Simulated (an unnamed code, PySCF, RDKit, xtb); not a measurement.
# Which structure has the formula CH3OSSi+?, part 2 of 2

Only the formula CH3OSSi+ is given (charge +1). Aim: find the structure of lowest free energy at 600 K, then its properties.

xtb, the unnamed code and PySCF; isolated molecules.

**12. Density, orbitals and dipole (PBE0/def2-TZVPD)**

Input file input.yaml:

```yaml
basis:
  gaussian:
    orbitals: def2-TZVPD
crystal:
  periodic: [false, false, false]
  atoms:
    - {symbol: C, position_ang: [0.053920, 1.333618, -1.288274]}
    - {symbol: O, position_ang: [-0.538025, 1.569995, -0.162952]}
    - {symbol: S, position_ang: [1.508625, 0.460442, -1.155451]}
    - {symbol: Si, position_ang: [0.657268, 0.757957, 0.884110]}
    - {symbol: H, position_ang: [-0.394583, 1.692337, -2.216805]}
    - {symbol: H, position_ang: [1.370722, 1.742437, 1.707377]}
    - {symbol: H, position_ang: [0.075941, -0.448369, 1.486455]}
hamiltonian:
  xc: {name: PBE0}
output: {forces: true, orbitals: {seedname: orbitals}}
total_charge: 1
```

Launch:

```sh
$ dft run input.yaml --threads 1 --pin off --max-ram 2610MiB --events-out events.jsonl --progress --plain --runs-dir runs
```

Output, cut to the lines that bear on the results:

```text
Warning: RAYON_NUM_THREADS=1 ignored (pool sized by the plan → 1); use --threads N
Functional definition: PBE0
  name "PBE0"
[...]
1122 factors; their error is unknown
[...]
mean field -21830.06931456 eV, -802.2402503575 hartree, gradient 5.3e-5 eV, S^2 0.000000; 0 other end points of the search recorded, 0 dependent functions left out
[...]
reference -21830.06934920 eV, -802.2402516306 hartree; 23, 23 occupied and 170, 170 virtual orbitals, 1122 factors
[...]
Atom 2 at     1.508625     0.460442    -1.155451 Å, force    -0.542727     0.301993     0.186586 eV/Å
Atom 3 at     0.657268     0.757957     0.884110 Å, force    -0.254664     0.222220    -0.710934 eV/Å
Atom 4 at    -0.394583     1.692337    -2.216805 Å, force     0.027117    -0.018717     0.026624 eV/Å
Atom 5 at     1.370722     1.742437     1.707377 Å, force     0.000389     0.009431    -0.003501 eV/Å
Atom 6 at     0.075941    -0.448369     1.486455 Å, force    -0.007755    -0.004255    -0.004863 eV/Å
Dipole moment:     0.022809    -0.027366     0.137716 e Å
```

Wall time 6.6 s (1 thread of Intel Xeon Platinum 8488C (Sapphire Rapids), shared host).

**13. Frequencies after a tight-binding relaxation (GFN2-xTB)**

Input file start.xyz:

```xyz
7
c229a
C      0.053920     1.333618    -1.288274
O     -0.538025     1.569995    -0.162952
S      1.508625     0.460442    -1.155451
Si     0.657268     0.757957     0.884110
H     -0.394583     1.692337    -2.216805
H      1.370722     1.742437     1.707377
H      0.075941    -0.448369     1.486455
```

Launch:

```sh
$ xtb start.xyz --gfn 2 --ohess tight --chrg 1
```

Output, cut to the lines that bear on the results:

```text
[...]
         ::                     SUMMARY                     ::
         :::::::::::::::::::::::::::::::::::::::::::::::::::::
         :: total energy             -12.285770166689 Eh    ::
         :: gradient norm              0.000100844864 Eh/a0 ::
         :: HOMO-LUMO gap              2.855687026355 eV    ::
         ::.................................................::
         :: SCC energy               -12.373495570170 Eh    ::
         :: -> isotropic ES            0.138907266057 Eh    ::
         :: -> anisotropic ES         -0.004422499453 Eh    ::
         :: -> anisotropic XC         -0.004865024097 Eh    ::
         :: -> dispersion             -0.003707926094 Eh    ::
         :: repulsion energy           0.087725403482 Eh    ::
         :: add. restraining           0.000000000000 Eh    ::
         :: total charge               1.000000000000 e     ::
         :::::::::::::::::::::::::::::::::::::::::::::::::::::
[...]
          | TOTAL ENERGY              -12.285770166693 Eh   |
          | TOTAL ENTHALPY            -12.243305742718 Eh   |
          | TOTAL FREE ENERGY         -12.277117165949 Eh   |
          | GRADIENT NORM               0.000101154472 Eh/α |
[...]
```

**14. Electronic excitations (TD-B3LYP/def2-SVPD)**

An in-house driver calls PySCF's response routines at TD-B3LYP/def2-SVPD; it has no typed input.

Output:

```text
coarse grid: 7280 points
cycle   1  E = -802.1070448842  dE =  8.644e-01  |g| = 6.449e-01  |ddm| = 3.368e+00
cycle   2  E = -801.8546452132  dE =  2.524e-01  |g| = 1.323e+00  |ddm| = 1.653e+00
cycle   3  E = -802.1885091975  dE = -3.339e-01  |g| = 1.866e-01  |ddm| = 1.119e+00
cycle   4  E = -802.1967058078  dE = -8.197e-03  |g| = 8.362e-02  |ddm| = 3.378e-01
cycle   5  E = -802.1985364218  dE = -1.831e-03  |g| = 2.633e-02  |ddm| = 1.246e-01
cycle   6  E = -802.1987388794  dE = -2.025e-04  |g| = 4.148e-03  |ddm| = 3.914e-02
cycle   7  E = -802.1987440418  dE = -5.162e-06  |g| = 8.286e-04  |ddm| = 7.847e-03
final grid: 62208 points
cycle   8  E = -802.2950793025  dE = -9.133e-06  |g| = 2.554e-03  |ddm| = 2.591e-02
cycle   9  E = -802.2950760409  dE =  3.262e-06  |g| = 4.804e-03  |ddm| = 6.773e-03
cycle  10  E = -802.2950805834  dE = -4.543e-06  |g| = 5.435e-04  |ddm| = 4.083e-03
cycle  11  E = -802.2950806360  dE = -5.256e-08  |g| = 2.202e-04  |ddm| = 7.979e-04
cycle  12  E = -802.2950806495  dE = -1.348e-08  |g| = 6.857e-05  |ddm| = 3.452e-04
cycle  13  E = -802.2950806509  dE = -1.402e-09  |g| = 8.938e-06  |ddm| = 1.129e-04
cycle  14  E = -802.2950806509  dE = -2.092e-11  |g| = 2.928e-06  |ddm| = 1.833e-05
converged SCF energy = -802.2950806509

Static polarisability (au): isotropic 49.946, principal 39.612 50.959 59.267

Singlet excitations
state   eV       nm        f      main configurations
  1   5.3329    232.5   0.00000   H-1->L 0.97
  2   5.4246    228.6   0.08328   H->L 0.94
  3   5.9574    208.1   0.00385   H->L+1 0.71, H-2->L 0.27
  4   6.0702    204.3   0.00024   H-2->L 0.70, H->L+1 0.26
  5   6.7484    183.7   0.00031   H->L+2 0.96
  6   6.7719    183.1   0.01714   H-3->L 0.92
  7   7.2859    170.2   0.09233   H-1->L+1 0.86
  8   7.6782    161.5   0.00325   H-3->L+1 0.98

Triplet excitations (Tamm-Dancoff, eV): 3.6474 4.9586 5.5807
```

The roots found:

| excited state | energy (eV) | strength |
| --- | --- | --- |
| 1 | 5.333 | 0.0000 |
| 2 | 5.425 | 0.0833 |
| 3 | 5.957 | 0.0039 |
| 4 | 6.070 | 0.0002 |
| 5 | 6.748 | 0.0003 |
| 6 | 6.772 | 0.0171 |
| 7 | 7.286 | 0.0923 |
| 8 | 7.678 | 0.0032 |

**15. NMR shieldings (GIAO PBE0/pcSseg-1)**

An in-house driver calls PySCF's response routines at GIAO PBE0/pcSseg-1; it has no typed input.

Output:

```text
coarse grid: 7280 points
cycle   1  E = -801.9966497257  dE =  9.006e-01  |g| = 6.352e-01  |ddm| = 2.547e+00
cycle   2  E = -801.8293169970  dE =  1.673e-01  |g| = 1.161e+00  |ddm| = 1.106e+00
cycle   3  E = -802.0777938422  dE = -2.485e-01  |g| = 1.551e-01  |ddm| = 6.764e-01
cycle   4  E = -802.0829023788  dE = -5.109e-03  |g| = 6.911e-02  |ddm| = 2.112e-01
cycle   5  E = -802.0840159599  dE = -1.114e-03  |g| = 2.223e-02  |ddm| = 8.124e-02
cycle   6  E = -802.0841445774  dE = -1.286e-04  |g| = 3.520e-03  |ddm| = 2.309e-02
cycle   7  E = -802.0841474520  dE = -2.875e-06  |g| = 7.237e-04  |ddm| = 4.005e-03
final grid: 62208 points
cycle   8  E = -802.1194040989  dE = -3.925e-06  |g| = 9.288e-03  |ddm| = 1.511e-02
cycle   9  E = -802.1193736511  dE =  3.045e-05  |g| = 1.564e-02  |ddm| = 1.385e-02
cycle  10  E = -802.1194197107  dE = -4.606e-05  |g| = 1.116e-03  |ddm| = 8.776e-03
cycle  11  E = -802.1194199646  dE = -2.538e-07  |g| = 3.507e-04  |ddm| = 1.268e-03
cycle  12  E = -802.1194199984  dE = -3.379e-08  |g| = 1.020e-04  |ddm| = 4.100e-04
cycle  13  E = -802.1194200008  dE = -2.441e-09  |g| = 1.742e-05  |ddm| = 9.770e-05
cycle  14  E = -802.1194200009  dE = -1.012e-10  |g| = 3.349e-06  |ddm| = 2.620e-05
converged SCF energy = -802.1194200009

GIAO shielding tensors (ppm)
atom      isotropic    diamagn.    paramagn.     s11        s22        s33       span
  0 C      -65.616     257.534    -323.149   -217.076    -73.143     93.372    310.448
  1 O      -68.310     396.926    -465.235   -377.995    -60.977    234.043    612.038
  2 S      221.981    1055.790    -833.808   -164.597    408.703    421.838    586.435
  3 Si     290.264     876.984    -586.720    220.075    321.580    329.137    109.063
  4 H       21.293      26.441      -5.149     18.603     20.069     25.206      6.604
  5 H       24.486      25.336      -0.850     22.186     22.421     28.850      6.664
  6 H       24.486      26.788      -2.302     22.186     22.421     28.850      6.664
```

Isotropic shieldings, averaged over atoms that the bond graph makes equivalent (absolute, not shifts):

| atoms | shielding (ppm) |
| --- | --- |
| C1 | -65.6 |
| O2 | -68.3 |
| S3 | 222.0 |
| Si4 | 290.3 |
| H5 | 21.29 |
| H6, H7 | 24.49 |

**16. One electron fewer at the same geometry (PBE0/def2-TZVPD)**

input.yaml, as its differences from that of step 12:

```diff
@@ -1,4 +1 @@
-basis:
-  gaussian:
-    orbitals: def2-TZVPD
 crystal:
@@ -13,5 +10,10 @@
     - {symbol: H, position_ang: [0.075941, -0.448369, 1.486455]}
+basis:
+  gaussian:
+    orbitals: def2-TZVPD
 hamiltonian:
   xc: {name: PBE0}
-output: {forces: true, orbitals: {seedname: orbitals}}
-total_charge: 1
+magnetization:
+  spin_polarized: true
+  initial_magnetization: 1
+total_charge: 2
```

Launch:

```sh
$ dft run input.yaml --threads 1 --pin off --max-ram 2610MiB --events-out events.jsonl --progress --plain --runs-dir runs
```

Output, cut to the lines that bear on the results:

```text
Warning: RAYON_NUM_THREADS=1 ignored (pool sized by the plan → 1); use --threads N
[... 2 set-up lines as earlier in the session ...]
[...]
1122 factors; their error is unknown
[...]
mean field -21813.40054597 eV, -801.6276844104 hartree, gradient 4.3e-5 eV, S^2 0.765646; 2 other end points of the search recorded, 0 dependent functions left out
reference -21813.40057553 eV, -801.6276854967 hartree; 23, 22 occupied and 170, 171 virtual orbitals, 1122 factors
Total energy: -21813.40057553 eV, -801.6276854967 hartree
```

It took 13 s on 1 thread of Intel Xeon Platinum 8488C (Sapphire Rapids), shared host; peak memory 0.54 GiB.

Difference from the parent: 16.67 eV.

**17. One electron more at the same geometry (PBE0/def2-TZVPD)**

input.yaml, as its differences from that of step 16:

```diff
@@ -1 +1,4 @@
+basis:
+  gaussian:
+    orbitals: def2-TZVPD
 crystal:
@@ -10,7 +13,4 @@
     - {symbol: H, position_ang: [0.075941, -0.448369, 1.486455]}
-basis:
-  gaussian:
-    orbitals: def2-TZVPD
 hamiltonian:
-  xc: {name: PBE0}
+  xc: pbe0
 magnetization:
@@ -18,2 +18,3 @@
   initial_magnetization: 1
-total_charge: 2
+scf:
+  lower_state_search: "off"
```

Launch:

```sh
$ dft run input.yaml --threads 1 --pin off --max-ram 2610MiB --events-out events.jsonl --progress --plain --runs-dir runs
```

Output, cut to the lines that bear on the results:

```text
Warning: RAYON_NUM_THREADS=1 ignored (pool sized by the plan → 1); use --threads N
[... 2 set-up lines as earlier in the session ...]
[...]
1122 factors; their error is unknown
[...]
mean field -21836.10554612 eV, -802.4620777761 hartree, gradient 6.5e-6 eV, S^2 0.755615; 0 other end points of the search recorded, 0 dependent functions left out
reference -21836.10558728 eV, -802.4620792887 hartree; 24, 23 occupied and 169, 170 virtual orbitals, 1122 factors
Total energy: -21836.10558728 eV, -802.4620792887 hartree
Checks for a lower state left out: stability, starts, cluster_reference, orbital_swaps, neighbouring_geometries, increment
```

Run time: 6.3 s. Hardware: 1 thread of Intel Xeon Platinum 8488C (Sapphire Rapids), shared host.

Parent less the species with the added electron: 6.04 eV.

**18. The triplet at the same geometry (PBE0/def2-TZVPD)**

input.yaml, as its differences from that of step 17:

```diff
@@ -1,4 +1 @@
-basis:
-  gaussian:
-    orbitals: def2-TZVPD
 crystal:
@@ -13,8 +10,10 @@
     - {symbol: H, position_ang: [0.075941, -0.448369, 1.486455]}
-hamiltonian:
-  xc: pbe0
+basis:
+  gaussian:
+    orbitals: def2-TZVPD
+total_charge: 1
 magnetization:
   spin_polarized: true
-  initial_magnetization: 1
-scf:
-  lower_state_search: "off"
+  initial_magnetization: 2
+hamiltonian:
+  xc: {name: PBE0}
```

Launch:

```sh
$ dft run input.yaml --threads 1 --pin off --max-ram 2610MiB --events-out events.jsonl --progress --plain --runs-dir runs
```

Output, cut to the lines that bear on the results:

```text
Warning: RAYON_NUM_THREADS=1 ignored (pool sized by the plan → 1); use --threads N
[... 2 set-up lines as earlier in the session ...]
[...]
1122 factors; their error is unknown
[...]
mean field -21826.40433181 eV, -802.1055647257 hartree, gradient 2.0e-5 eV, S^2 2.011936; 2 other end points of the search recorded, 0 dependent functions left out
reference -21826.40436555 eV, -802.1055659657 hartree; 24, 22 occupied and 169, 171 virtual orbitals, 1122 factors
Total energy: -21826.40436555 eV, -802.1055659657 hartree
```

Wall time 11 s (1 thread of Intel Xeon Platinum 8488C (Sapphire Rapids), shared host); peak memory 0.54 GiB.

It lies 3.66 eV above the singlet.

**19. Stability of the closed-shell solution (PBE0/def2-SVP)**

Input file calc.py:

```python
# C1=[S+][SiH2]O1
from pyscf import gto, dft

molecule = gto.M(
    atom=[
    ('C', (0.053920, 1.333618, -1.288274)),
    ('O', (-0.538025, 1.569995, -0.162952)),
    ('S', (1.508625, 0.460442, -1.155451)),
    ('Si', (0.657268, 0.757957, 0.884110)),
    ('H', (-0.394583, 1.692337, -2.216805)),
    ('H', (1.370722, 1.742437, 1.707377)),
    ('H', (0.075941, -0.448369, 1.486455)),
],
    basis='def2-svp',
    charge=1,
    verbose=3,
    max_memory=1860,
)

myscf = dft.RKS(molecule, xc='pbe0')
myscf = myscf.density_fit(auxbasis='def2-universal-jkfit')
myscf.grids.level = 3
myscf.max_cycle = 100
myscf.kernel()
if not myscf.converged:
    myscf = myscf.newton().run(myscf.mo_coeff, myscf.mo_occ)

energy = myscf.e_tot
print('E = %.10f Eh' % energy)
mo_i, mo_e, stable_i, stable_e = myscf.stability(internal=True, external=True, return_status=True)
print('stable: internal', stable_i, 'external', stable_e)
```

Launch:

```sh
$ OMP_NUM_THREADS=1 python calc.py
```

Output:

```text
converged SCF energy = -801.858655493527
E = -801.8586554935 Eh
<class 'pyscf.df.df_jk.DFRKS'> wavefunction is stable in the internal stability analysis
<class 'pyscf.df.df_jk.DFRKS'> wavefunction is stable in the real -> complex stability analysis
<class 'pyscf.df.df_jk.DFRKS'> wavefunction is stable in the RHF/RKS -> UHF/UKS stability analysis
stable: internal True external True
```

**20. Summary of results**

The summary covers parts 1 to 2.

```
                                               quantity                                                                      value
                                 lowest structure found                                               C1=[S+][SiH2]O1, singlet, Cs
                                          next finalist                       [SiH3][O][C][S] ‡, singlet, 5.0 kcal/mol higher in G
              share at equilibrium, among the finalists                                                                     98.4 %
                                                 funnel  120 starts, 94 minima at GFN2-xTB, 20 screening runs, 6 relaxed, 3 ranked
harmonic wavenumbers, lowest and highest (B3LYP/6-31G*)                                                          289 and 3204 cm⁻¹
                    rotational constants, same geometry                                                0.2679, 0.1721, 0.1092 cm⁻¹
                          HOMO energy (PBE0/def2-TZVPD)                                                                  -14.39 eV
                          LUMO energy (PBE0/def2-TZVPD)                                                                   -8.12 eV
                        HOMO–LUMO gap (PBE0/def2-TZVPD)                                                                    6.27 eV
                 lowest excitation (TD-B3LYP/def2-SVPD)                                                        5.33 eV (f = 0.000)
           strongest of the states computed, same level                                                        7.29 eV (f = 0.092)
    lowest triplet excitation, same level, Tamm-Dancoff                                                                    3.65 eV
                             vertical ionisation energy                                                                   16.67 eV
         vertical recombination energy (electron added)                                                                    6.04 eV
                          vertical triplet less singlet                                                                   +3.66 eV
```

In words: The search ends on `C1=[S+][SiH2]O1`. Among the finalists first place is clear (5.0 kcal/mol); structures outside the list aren't covered. HF/STO-3G, r2SCAN-D4/def2-SVP, B3LYP/6-31G*, HF/def2-TZVP and MP2/def2-TZVP already put its bonding pattern lowest among the structures in one piece; GFN2-xTB favours the singlet [CH3][O][Si][S] ‡ (c672a, not a finalist). A large T1 diagnostic among the finalists warns that one reference determinant may not suffice. It concerns: the winner. 5 minima inside the window were never screened. The search is not exhaustive (a finite list of starts, one conformer a finalist), so a lower isomer can't be ruled out. Patterns outside the rules of the enumeration were met only by chance.

‡ marks the bonded skeleton alone, with all bonds drawn single: no Lewis structure was assigned that passes a check against the bond lengths.
